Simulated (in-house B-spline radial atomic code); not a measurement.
# Sm⁵⁷⁺: symmetry-violating constants of one valence electron

How strongly does Sm⁵⁷⁺ (core [He] 2s2) respond to a weak charge, an electron EDM and a larger nucleus? Each constant is a sum over states, at Dirac-Hartree-Fock, with RPA, and on Brueckner orbitals.

The numbers are computed with an in-house B-spline radial atomic code, version 1 (Dirac-Hartree-Fock, RPA and Brueckner orbitals, sums over states, B-spline basis), except any that are marked as measured or tabulated.

**1. The system**

- element: samarium (Z = 62)
- charge: +57
- closed core: [He] 2s2
- nucleus: mass number 152, rms radius 5.082 fm

**2. The run**

The run's settings:

```ini
basis_form = 2
Z = 62
core_configuration = [He] 2s2
rms_radius = 5.0819
mass_number = 152
speed_of_light = 137.035999084
box_radius = 1.207
lmax = 6
intervals = 54
virtual_cutoff = 7688.0
```

Command:

```
> python run_mb.py task.json out
```

Results of the run (chosen fields of its result record, rounded):

```text
{
  "status": "converged",
  "levels_used [hartree]": {
    "3s1/2": [-202.5486, -202.6072],
    "4s1/2": [-111.8962, -111.9128],
    "5s1/2": [-70.70032, -70.70754],
    "2p1/2": [-463.2233, -463.1875],
    "3p1/2": [-199.9803, -200.0005],
    "4p1/2": [-110.8625, -110.8692],
    "2p3/2": [-438.5, -438.509],
    "3p3/2": [-192.8041, -192.8214],
    "4p3/2": [-107.872, -107.878],
    "3d3/2": [-190.9221, -191.1262],
    "4d3/2": [-107.1288, -107.2014],
    "5d3/2": [-68.32059, -68.3552],
    "3d5/2": [-188.9049, -188.9522],
    "4d5/2": [-106.2748, -106.2907],
    "5d5/2": [-67.87649, -67.88401]
  },
  "lowest_core_excitation [hartree]": 5.30437
}
```

It took 4 s on 1 thread of Arm Neoverse N1, shared host; peak memory 0.16 GiB.

Valence levels (eV):

| state | DHF | Brueckner | shift |
| --- | --- | --- | --- |
| 3s1/2 | -5511.63 | -5513.22 | -1.59 |
| 4s1/2 | -3044.85 | -3045.30 | -0.450 |
| 5s1/2 | -1923.85 | -1924.05 | -0.197 |
| 2p1/2 | -12604.9 | -12604.0 | 0.976 |
| 3p1/2 | -5441.74 | -5442.29 | -0.548 |
| 4p1/2 | -3016.72 | -3016.90 | -0.182 |
| 2p3/2 | -11932.2 | -11932.4 | -0.246 |
| 3p3/2 | -5246.47 | -5246.94 | -0.472 |
| 4p3/2 | -2935.35 | -2935.51 | -0.163 |

**3. Weak-charge mixing**

In the record:

```text
{
  "pnc": [
    ["4s1/2", "3s1/2", 0.010808, 0.011768, 0.011702],
    ["3d3/2", "3s1/2", 0.047234, 0.053466, 0.052373],
    ["3p1/2", "2p1/2", 0.0025236, 0.0081598, 0.0076468],
    ["2p3/2", "2p1/2", 0.01286, 0.031152, 0.029375],
    ["5s1/2", "3s1/2", 0.0051008, 0.0052515, 0.0052335]
  ]
}
```

Size of E1 per unit weak charge (10⁻¹¹ e bohr):

```csv
pair of states,DHF,RPA,Brueckner + RPA
4s1/2 – 3s1/2,0.01081,0.01177,0.01170
3d3/2 – 3s1/2,0.04723,0.05347,0.05237
3p1/2 – 2p1/2,0.002524,0.008160,0.007647
2p3/2 – 2p1/2,0.01286,0.03115,0.02937
5s1/2 – 3s1/2,0.005101,0.005252,0.005234
```

**4. T-violating constants**

The record's fields for this part:

```text
{
  "edm": [
    ["3s1/2", 162.13, 296.83, 292.17, -0.79358, -1.4446, -1.4219],
    ["4s1/2", 319.5, 528.98, 523.56, -1.5687, -2.5813, -2.5549],
    ["2p1/2", -35.812, -408.26, -384.85, 0.17367, 1.9765, 1.8631],
    ["3p1/2", -164.52, -301.09, -296.42, 0.80528, 1.4653, 1.4426]
  ]
}
```

Enhancement factor of the electron EDM:

| state | DHF | RPA | Brueckner + RPA |
| --- | --- | --- | --- |
| 3s1/2 | 162.1 | 296.8 | 292.2 |
| 4s1/2 | 319.5 | 529.0 | 523.6 |
| 2p1/2 | -35.81 | -408.3 | -384.9 |
| 3p1/2 | -164.5 | -301.1 | -296.4 |

**5. Field shifts**

In the record:

```text
{
  "field_shift [state, GHz/fm^2 (three levels)]": [
    ["3s1/2", 2691.0, 2661.4, 2658.5],
    ["4s1/2", 1118.1, 1104.2, 1103.1],
    ["2p1/2", 383.69, 11.743, 11.88],
    ["3p1/2", 131.39, 32.964, 32.982],
    ["2p3/2", 0.016339, -307.71, -307.75],
    ["3p3/2", 0.0058623, -79.841, -79.86],
    ["3d3/2", 2.4184e-05, -54.206, -54.451],
    ["4d3/2", 1.4624e-05, -19.482, -19.515],
    ["3d5/2", 2.033e-09, -50.639, -50.685],
    ["4d5/2", 1.742e-09, -18.254, -18.26]
  ]
}
```

Field-shift constants (GHz/fm²):

```
state        DHF     RPA  Brueckner + RPA
3s1/2       2691    2661             2658
4s1/2       1118    1104             1103
2p1/2      383.7   11.74            11.88
3p1/2      131.4   32.96            32.98
2p3/2    0.01634  -307.7           -307.8
3p3/2   0.005862  -79.84           -79.86
3d3/2  2.418e-05  -54.21           -54.45
4d3/2  1.462e-05  -19.48           -19.52
```

**6. Results**

| quantity | value |
| --- | --- |
| E1 (4s1/2 – 3s1/2) per unit weak charge | 0.01170 × 10⁻¹¹ e bohr |
| EDM enhancement, 3s1/2 | 292.2 |
| atomic EDM per C_SP and nucleon, 3s1/2 | -1.422 × 10⁻²⁰ e cm |
| field shift, 3s1/2 | 2658 GHz/fm² |

In words: The 4s1/2 – 3s1/2 amplitude changes by +8.9 % from DHF to RPA and by -0.56 % more on Brueckner orbitals. The EDM enhancement of 3s1/2 is 292, so in that state the EDM exceeds the electron's own. It is not the lowest valence state computed (2p1/2). These effects come from s and p1/2 electrons at the nucleus and grow steeply with Z. 2p3/2 has no density at the nucleus, so its DHF field shift is near zero; the RPA value, -308 GHz/fm², comes from the core's response and has the opposite sign to that of the s states. Breit, QED, the neutron skin and higher orders are left out.
